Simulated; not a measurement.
# CdSn23O48 defect cell: single point and relaxing the atoms

The task, for CdSn23O48 defect cell: 2 runs in a chain (single point and relaxing the atoms).

Method: DFT PBE, scalar-relativistic, plane waves, PAW.

## (1) The system as given

It takes space group Cmmm (No. 65, orthorhombic). The conventional cell has a = 13.399 Å, b = 13.399 Å, c = 9.559 Å, α = 90.00°, β = 90.00°, γ = 90.00°. Cd (site symmetry mmm) is surrounded by 6 O at 2.05 to 2.06 Å. Around Sn (site symmetry mm2) lie 6 O at 2.05 to 2.06 Å. Around Sn (site symmetry 2/m) lie 6 O at 2.05 to 2.06 Å. Sn (site symmetry 2) has 6 O at 2.05 to 2.06 Å as nearest neighbours. Sn (site symmetry mmm) is surrounded by 6 O at 2.05 to 2.06 Å. Sn (site symmetry m) has 6 O at 2.05 to 2.06 Å as nearest neighbours. Sn (site symmetry m2m) has 6 O at 2.05 to 2.06 Å as nearest neighbours. Only part of the 22 independent sites is listed.

As a file:

```xyz
72
Lattice="9.4748 0.0000 0.0000 0.0000 9.4748 0.0000 0.0000 0.0000 9.5592" Properties=species:S:1:pos:R:3 pbc="T T T"
Cd    0.0000    0.0000    0.0000
Sn    0.0000    0.0000    3.1864
Sn    0.0000    0.0000    6.3728
Sn    0.0000    4.7374    0.0000
Sn    0.0000    4.7374    3.1864
Sn    0.0000    4.7374    6.3728
Sn    4.7374    0.0000    0.0000
Sn    4.7374    0.0000    3.1864
Sn    4.7374    0.0000    6.3728
Sn    4.7374    4.7374    0.0000
Sn    4.7374    4.7374    3.1864
Sn    4.7374    4.7374    6.3728
Sn    2.3687    2.3687    1.5932
Sn    2.3687    2.3687    4.7796
Sn    2.3687    2.3687    7.9660
Sn    2.3687    7.1061    1.5932
Sn    2.3687    7.1061    4.7796
Sn    2.3687    7.1061    7.9660
Sn    7.1061    2.3687    1.5932
Sn    7.1061    2.3687    4.7796
Sn    7.1061    2.3687    7.9660
Sn    7.1061    7.1061    1.5932
Sn    7.1061    7.1061    4.7796
Sn    7.1061    7.1061    7.9660
O     1.4477    1.4477    0.0000
O     1.4477    1.4477    3.1864
O     1.4477    1.4477    6.3728
O     1.4477    6.1851    0.0000
O     1.4477    6.1851    3.1864
O     1.4477    6.1851    6.3728
O     6.1851    1.4477    0.0000
O     6.1851    1.4477    3.1864
O     6.1851    1.4477    6.3728
O     6.1851    6.1851    0.0000
O     6.1851    6.1851    3.1864
O     6.1851    6.1851    6.3728
O     0.9210    3.8164    1.5932
O     0.9210    3.8164    4.7796
O     0.9210    3.8164    7.9660
O     0.9210    8.5538    1.5932
O     0.9210    8.5538    4.7796
O     0.9210    8.5538    7.9660
O     5.6584    3.8164    1.5932
O     5.6584    3.8164    4.7796
O     5.6584    3.8164    7.9660
O     5.6584    8.5538    1.5932
O     5.6584    8.5538    4.7796
O     5.6584    8.5538    7.9660
O     3.2897    3.2897    0.0000
O     3.2897    3.2897    3.1864
O     3.2897    3.2897    6.3728
O     3.2897    8.0271    0.0000
O     3.2897    8.0271    3.1864
O     3.2897    8.0271    6.3728
O     8.0271    3.2897    0.0000
O     8.0271    3.2897    3.1864
O     8.0271    3.2897    6.3728
O     8.0271    8.0271    0.0000
O     8.0271    8.0271    3.1864
O     8.0271    8.0271    6.3728
O     3.8164    0.9210    1.5932
O     3.8164    0.9210    4.7796
O     3.8164    0.9210    7.9660
O     3.8164    5.6584    1.5932
O     3.8164    5.6584    4.7796
O     3.8164    5.6584    7.9660
O     8.5538    0.9210    1.5932
O     8.5538    0.9210    4.7796
O     8.5538    0.9210    7.9660
O     8.5538    5.6584    1.5932
O     8.5538    5.6584    4.7796
O     8.5538    5.6584    7.9660
```

## (2) Single point: CdSn23O48 defect cell, no spin

File input.yaml:

```yaml
crystal:
  lattice:
    - [9.4748, 0.0, 0.0]
    - [0.0, 9.4748, 0.0]
    - [0.0, 0.0, 9.5592]
  atoms:
    - { symbol: Cd, position: [0.0, 0.0, 0.0] }
    - { symbol: Sn, position: [0.0, 0.0, 0.3333333333] }
    - { symbol: Sn, position: [0.0, 0.0, 0.6666666667] }
    - { symbol: Sn, position: [0.0, 0.5, 0.0] }
    - { symbol: Sn, position: [0.0, 0.5, 0.3333333333] }
    - { symbol: Sn, position: [0.0, 0.5, 0.6666666667] }
    - { symbol: Sn, position: [0.5, 0.0, 0.0] }
    - { symbol: Sn, position: [0.5, 0.0, 0.3333333333] }
    - { symbol: Sn, position: [0.5, 0.0, 0.6666666667] }
    - { symbol: Sn, position: [0.5, 0.5, 0.0] }
    - { symbol: Sn, position: [0.5, 0.5, 0.3333333333] }
    - { symbol: Sn, position: [0.5, 0.5, 0.6666666667] }
    - { symbol: Sn, position: [0.25, 0.25, 0.1666666667] }
    - { symbol: Sn, position: [0.25, 0.25, 0.5] }
    - { symbol: Sn, position: [0.25, 0.25, 0.8333333333] }
    - { symbol: Sn, position: [0.25, 0.75, 0.1666666667] }
    - { symbol: Sn, position: [0.25, 0.75, 0.5] }
    - { symbol: Sn, position: [0.25, 0.75, 0.8333333333] }
    - { symbol: Sn, position: [0.75, 0.25, 0.1666666667] }
    - { symbol: Sn, position: [0.75, 0.25, 0.5] }
    - { symbol: Sn, position: [0.75, 0.25, 0.8333333333] }
    - { symbol: Sn, position: [0.75, 0.75, 0.1666666667] }
    - { symbol: Sn, position: [0.75, 0.75, 0.5] }
    - { symbol: Sn, position: [0.75, 0.75, 0.8333333333] }
    - { symbol: O, position: [0.1528, 0.1528, 0.0] }
    - { symbol: O, position: [0.1528, 0.1528, 0.3333333333] }
    - { symbol: O, position: [0.1528, 0.1528, 0.6666666667] }
    - { symbol: O, position: [0.1528, 0.6528, 0.0] }
    - { symbol: O, position: [0.1528, 0.6528, 0.3333333333] }
    - { symbol: O, position: [0.1528, 0.6528, 0.6666666667] }
    - { symbol: O, position: [0.6528, 0.1528, 0.0] }
    - { symbol: O, position: [0.6528, 0.1528, 0.3333333333] }
    - { symbol: O, position: [0.6528, 0.1528, 0.6666666667] }
    - { symbol: O, position: [0.6528, 0.6528, 0.0] }
    - { symbol: O, position: [0.6528, 0.6528, 0.3333333333] }
    - { symbol: O, position: [0.6528, 0.6528, 0.6666666667] }
    - { symbol: O, position: [0.0972, 0.4028, 0.1666666667] }
    - { symbol: O, position: [0.0972, 0.4028, 0.5] }
    - { symbol: O, position: [0.0972, 0.4028, 0.8333333333] }
    - { symbol: O, position: [0.0972, 0.9028, 0.1666666667] }
    - { symbol: O, position: [0.0972, 0.9028, 0.5] }
    - { symbol: O, position: [0.0972, 0.9028, 0.8333333333] }
    - { symbol: O, position: [0.5972, 0.4028, 0.1666666667] }
    - { symbol: O, position: [0.5972, 0.4028, 0.5] }
    - { symbol: O, position: [0.5972, 0.4028, 0.8333333333] }
    - { symbol: O, position: [0.5972, 0.9028, 0.1666666667] }
    - { symbol: O, position: [0.5972, 0.9028, 0.5] }
    - { symbol: O, position: [0.5972, 0.9028, 0.8333333333] }
    - { symbol: O, position: [0.3472, 0.3472, 0.0] }
    - { symbol: O, position: [0.3472, 0.3472, 0.3333333333] }
    - { symbol: O, position: [0.3472, 0.3472, 0.6666666667] }
    - { symbol: O, position: [0.3472, 0.8472, 0.0] }
    - { symbol: O, position: [0.3472, 0.8472, 0.3333333333] }
    - { symbol: O, position: [0.3472, 0.8472, 0.6666666667] }
    - { symbol: O, position: [0.8472, 0.3472, 0.0] }
    - { symbol: O, position: [0.8472, 0.3472, 0.3333333333] }
    - { symbol: O, position: [0.8472, 0.3472, 0.6666666667] }
    - { symbol: O, position: [0.8472, 0.8472, 0.0] }
    - { symbol: O, position: [0.8472, 0.8472, 0.3333333333] }
    - { symbol: O, position: [0.8472, 0.8472, 0.6666666667] }
    - { symbol: O, position: [0.4028, 0.0972, 0.1666666667] }
    - { symbol: O, position: [0.4028, 0.0972, 0.5] }
    - { symbol: O, position: [0.4028, 0.0972, 0.8333333333] }
    - { symbol: O, position: [0.4028, 0.5972, 0.1666666667] }
    - { symbol: O, position: [0.4028, 0.5972, 0.5] }
    - { symbol: O, position: [0.4028, 0.5972, 0.8333333333] }
    - { symbol: O, position: [0.9028, 0.0972, 0.1666666667] }
    - { symbol: O, position: [0.9028, 0.0972, 0.5] }
    - { symbol: O, position: [0.9028, 0.0972, 0.8333333333] }
    - { symbol: O, position: [0.9028, 0.5972, 0.1666666667] }
    - { symbol: O, position: [0.9028, 0.5972, 0.5] }
    - { symbol: O, position: [0.9028, 0.5972, 0.8333333333] }
scf:
  occupations: { method: gaussian, width: 0.02 }
output:
  efg: { quadrupole_moments_barn: { Cd: 0.83 } }
  populations: true
hamiltonian:
  xc: pbe
kpoints:
  mp_grid: { grid: [2, 2, 2] }
```

Launch:

```console
dft run input.yaml --threads 8 --pin off --max-ram 16384MiB --backend cpu --events-out ev --progress --plain --runs-dir out
```

What it wrote:

```text
Warning: RAYON_NUM_THREADS=8 ignored (pool sized by the plan → 8); use --threads N
Cd, Sn: output.efg is read without spin–orbit coupling, which moves field gradients at and beside such atoms by some per cent and up to a factor of two; PAW files take it under magnetization.noncollinear and magnetization.spin_orbit
Engine: dft, x86_64-unknown-linux-gnu
Pseudopotentials: kind: paw
Pseudopotential: Cd, paw, valence charge 20, recommended cutoff 420 eV (normal), Cd.paw
Pseudopotential: Sn, paw, valence charge 14, recommended cutoff 420 eV (normal), Sn.paw
Pseudopotential: O, paw, valence charge 6, recommended cutoff 420 eV (normal), O.paw
Functional definition: PBE
  parameter kappa = 0.804
  parameter beta = 0.06672455060314922
  exchange = pbe_x(kappa = kappa, mu = beta*pi^2/3)
  correlation = pbe_c(beta = beta)
Crystal: 72 atoms, lattice volume = 858.147 Å³
Basis set: ecut = 420 eV, 16839 PW (Γ)
Bands: 387, of which v1, the nominal top of the filled ones, is band 315 counted from 1 (314 counted from 0)
Symmetry: 8 space group operations
Space group: Cmmm (ITA 65), of the structure as read, at distance tolerance 9.5e-5 Å
k-points: 6 of 8
Non-local potential: Cd, projectors of the file, l = 0: 3, l = 1: 2, l = 2: 2, l = 3: 1
Non-local potential: Sn, projectors of the file, l = 0: 2, l = 1: 2, l = 2: 2, l = 3: 2
Non-local potential: O, projectors of the file, l = 0: 2, l = 1: 2, l = 2: 1
PAW form: soft (Blöchl's): semilocal exchange-correlation on the pseudo side does not see the compensation charge
PAW one-centre angular grid: Cd, 590 points (default); XC on 64 Gauss nodes
PAW one-centre angular grid: Sn, 590 points (default); XC on 64 Gauss nodes
PAW one-centre angular grid: O, 110 points (default); XC on 64 Gauss nodes
Initial density: superposition of atomic densities (neutral atoms: chi_scale 0, normalization atom), corrected by the library's trained network
Initial wavefunctions: pseudopotential atomic-orbital guess
Functional: x = pbe(κ = 0.804, μ = 0.2195149727645171), c = pbe(β = 0.06672455060314922)
SCF iter   1: F=—  HF=-174038.637996 eV  |F-HF|=—  |Δ(HF+E_count)|=         —  Δρ=1.32e-2  dr2=2.32e0  ethr=1.77e-3  ⟨swp⟩=5.2  Hψ=8625  notcnv=0  defer=194
preconditioner: auto → LDOS  [metal: Δε(μ)=0.015 eV  Ē_g=19.479 eV  σ=0.020 eV  W_gap=0.38  n_scr=250 (ndim 8)  ℏωp=31.6 eV  f_vac=0.029  D(μ)=40.68/eV (n_scr^D=364)  β→1.0]
SCF iter   2: F=—  HF=-174038.536070 eV  |F-HF|=—  |Δ(HF+E_count)|=   1.02e-1  Δρ=1.11e-2  dr2=1.45e0  ethr=3.68e-4  ⟨swp⟩=2.0  Hψ=4597  notcnv=0  defer=395
SCF iter   3: F=—  HF=-174038.486377 eV  |F-HF|=—  |Δ(HF+E_count)|=   4.97e-2  Δρ=8.50e-3  dr2=1.23e0  ethr=2.30e-4  ⟨swp⟩=2.0  Hψ=3848  notcnv=0  defer=395
[... 23 lines left out ...]
SCF iter  27: F=—  HF=-174038.246125 eV  |F-HF|=—  |Δ(HF+E_count)|=   4.60e-8  Δρ=6.02e-6  dr2=2.95e-7  ethr=1.09e-10  ⟨swp⟩=2.7  Hψ=3158  notcnv=0  defer=395
SCF iter  28: F=—  HF=-174038.246125 eV  |F-HF|=—  |Δ(HF+E_count)|=   1.68e-8  Δρ=3.36e-6  dr2=1.04e-7  ethr=4.69e-11  ⟨swp⟩=2.0  Hψ=2808  notcnv=0  defer=395
SCF iter  29: F=-174038.246125 eV  HF=-174038.246125 eV  |F-HF|=3.74e-8  |Δ(HF+E_count)|=   2.15e-9  Δρ=2.13e-6  dr2=4.42e-8  ethr=1.59e-11  ⟨swp⟩=12.7  Hψ=10820  notcnv=0
SCF 1 converged in 29 iterations: F = -174038.246125 eV  dr2 = 4.42e-8
SCF converged after 29 iterations
Free energy (F): -174038.246125 eV
Harris-Foulkes:  -174038.246125 eV  (|F-HF|=3.74e-8)
Internal energy: -174038.240863 eV  (E = F + TS)
E sigma→0 (E₀):  -174038.243494 eV
Entropy (-TS):   -0.005262 eV (-0.073 meV/atom)
Fermi energy:    9.566613 eV
--- Per-component energies (eV) ---
  E_band       = -1750.470717
  E_kinetic    = 13332.063549
  E_local      = -37036.406789  (includes V_loc(G=0)·N_el)
  E_nonlocal   = 1682.895005
  E_hartree    = 19014.227640
  E_xc         = -12455.598409
  E_vxc        = -6895.821167  (∫ρ·V_xc dr)
  E_paw        = -107095.054577  (= ΣΔE_a)
  E_vpaw       = -10861.774587  (= ΣTr[D̂ρ^β])
  E_aug_tail   = 0.120002  (compensation charges beyond the density's cutoff)
[... 110 lines left out ...]
            electrostatic potential = -627.136299 V   contact ρ = none
  atom  54  O  V_zz =   -10.284629   η = 0.1268   by run symmetry: allowed
            electrostatic potential = -627.136299 V   contact ρ = none
  atom  55  O  V_zz =   -10.742255   η = 0.1276   by run symmetry: allowed
            electrostatic potential = -627.263624 V   contact ρ = none
  atom  56  O  V_zz =   -10.284629   η = 0.1268   by run symmetry: allowed
            electrostatic potential = -627.136299 V   contact ρ = none
  atom  57  O  V_zz =   -10.284629   η = 0.1268   by run symmetry: allowed
            electrostatic potential = -627.136299 V   contact ρ = none
  atom  58  O  V_zz =   -12.873672   η = 0.4409   by run symmetry: allowed
            electrostatic potential = -627.351675 V   contact ρ = none
  atom  59  O  V_zz =   -10.481373   η = 0.1564   by run symmetry: allowed
            electrostatic potential = -627.239222 V   contact ρ = none
  atom  60  O  V_zz =   -10.481373   η = 0.1564   by run symmetry: allowed
            electrostatic potential = -627.239222 V   contact ρ = none
  atom  61  O  V_zz =   -10.571979   η = 0.1336   by run symmetry: allowed
            electrostatic potential = -627.229015 V   contact ρ = none
  atom  62  O  V_zz =   -10.487574   η = 0.1302   by run symmetry: allowed
            electrostatic potential = -627.171056 V   contact ρ = none
  atom  63  O  V_zz =   -10.571979   η = 0.1336   by run symmetry: allowed
            electrostatic potential = -627.229015 V   contact ρ = none
  atom  64  O  V_zz =   -10.731652   η = 0.1110   by run symmetry: allowed
            electrostatic potential = -627.136463 V   contact ρ = none
  atom  65  O  V_zz =   -10.595529   η = 0.1390   by run symmetry: allowed
            electrostatic potential = -627.151369 V   contact ρ = none
  atom  66  O  V_zz =   -10.731652   η = 0.1110   by run symmetry: allowed
            electrostatic potential = -627.136463 V   contact ρ = none
  atom  67  O  V_zz =   -13.254772   η = 0.3833   by run symmetry: allowed
            electrostatic potential = -627.226653 V   contact ρ = none
  atom  68  O  V_zz =   -10.796981   η = 0.0823   by run symmetry: allowed
            electrostatic potential = -627.153898 V   contact ρ = none
  atom  69  O  V_zz =   -13.254772   η = 0.3833   by run symmetry: allowed
            electrostatic potential = -627.226653 V   contact ρ = none
  atom  70  O  V_zz =   -10.571979   η = 0.1336   by run symmetry: allowed
            electrostatic potential = -627.229015 V   contact ρ = none
  atom  71  O  V_zz =   -10.487574   η = 0.1302   by run symmetry: allowed
            electrostatic potential = -627.171056 V   contact ρ = none
  atom  72  O  V_zz =   -10.571979   η = 0.1336   by run symmetry: allowed
            electrostatic potential = -627.229015 V   contact ρ = none
--- Band table (eV; the first three rows and the last of 6) ---
[... 4 lines left out ...]
--- Löwdin populations: 72 sites ---
  site symbol       q [e]
     0     Cd     18.1668
     1     Sn     12.2660
     2     Sn     12.2660
     3     Sn     12.2484
     4     Sn     12.2491
     5     Sn     12.2491
     6     Sn     12.2484
     7     Sn     12.2491
     8     Sn     12.2491
     9     Sn     12.2487
    10     Sn     12.2496
    11     Sn     12.2496
    12     Sn     12.2542
    13     Sn     12.2506
    14     Sn     12.2542
    15     Sn     12.2534
    16     Sn     12.2489
    17     Sn     12.2534
    18     Sn     12.2534
    19     Sn     12.2489
    20     Sn     12.2534
    21     Sn     12.2542
    22     Sn     12.2506
    23     Sn     12.2542
    24      O      6.8330
    25      O      6.8084
    26      O      6.8084
    27      O      6.8091
    28      O      6.8033
    29      O      6.8033
    30      O      6.8091
    31      O      6.8033
    32      O      6.8033
    33      O      6.7990
    34      O      6.8091
    35      O      6.8091
    36      O      6.8082
    37      O      6.8085
    38      O      6.8082
    39      O      6.8160
    40      O      6.8053
    41      O      6.8160
    42      O      6.8068
    43      O      6.8095
    44      O      6.8068
    45      O      6.8082
    46      O      6.8085
    47      O      6.8082
    48      O      6.7990
    49      O      6.8091
    50      O      6.8091
    51      O      6.8091
    52      O      6.8033
    53      O      6.8033
    54      O      6.8091
    55      O      6.8033
    56      O      6.8033
    57      O      6.8330
    58      O      6.8084
    59      O      6.8084
    60      O      6.8082
    61      O      6.8085
    62      O      6.8082
    63      O      6.8068
    64      O      6.8095
    65      O      6.8068
    66      O      6.8160
    67      O      6.8053
    68      O      6.8160
    69      O      6.8082
    70      O      6.8085
    71      O      6.8082
  spilling = 0.005102 (of n_electrons = 630.000000)
```

It took 47 s on 8 threads of Intel Xeon Platinum 8259CL at 2.50GHz (Skylake/Cascade Lake), shared host; peak memory 8.2 GiB.

(Continued in part 2 of 2.)
